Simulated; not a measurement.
# Be2Ge: the cell at several levels of theory, part 2 of 2

The system is antifluorite Be2Ge, a generated structure that needn't be the ground state.

Plane waves. Earlier steps stand in the parts before.

## Step 4: Results

What follows sums up all 2 parts.

```
 level  a (Å)  volume (Å³/atom)  space group  SCF geometries
   PBE  5.371            12.911        Fm-3m               8
r2SCAN  5.357            12.808        Fm-3m               4
```

**Reading.** From the start to the first minimum the volume moved by +17.3 %. r2SCAN gives the smallest cell and PBE the largest; they differ by 0.8 % in volume, a mean of 0.3 % in length.

Wall-clock times with 3 atoms in the input: PBE relaxation, 2.3 s; r2SCAN relaxation, 2.9 s. They ran on 2 threads (processor not recorded). Each time covers all that its run computed. The program was a development build.
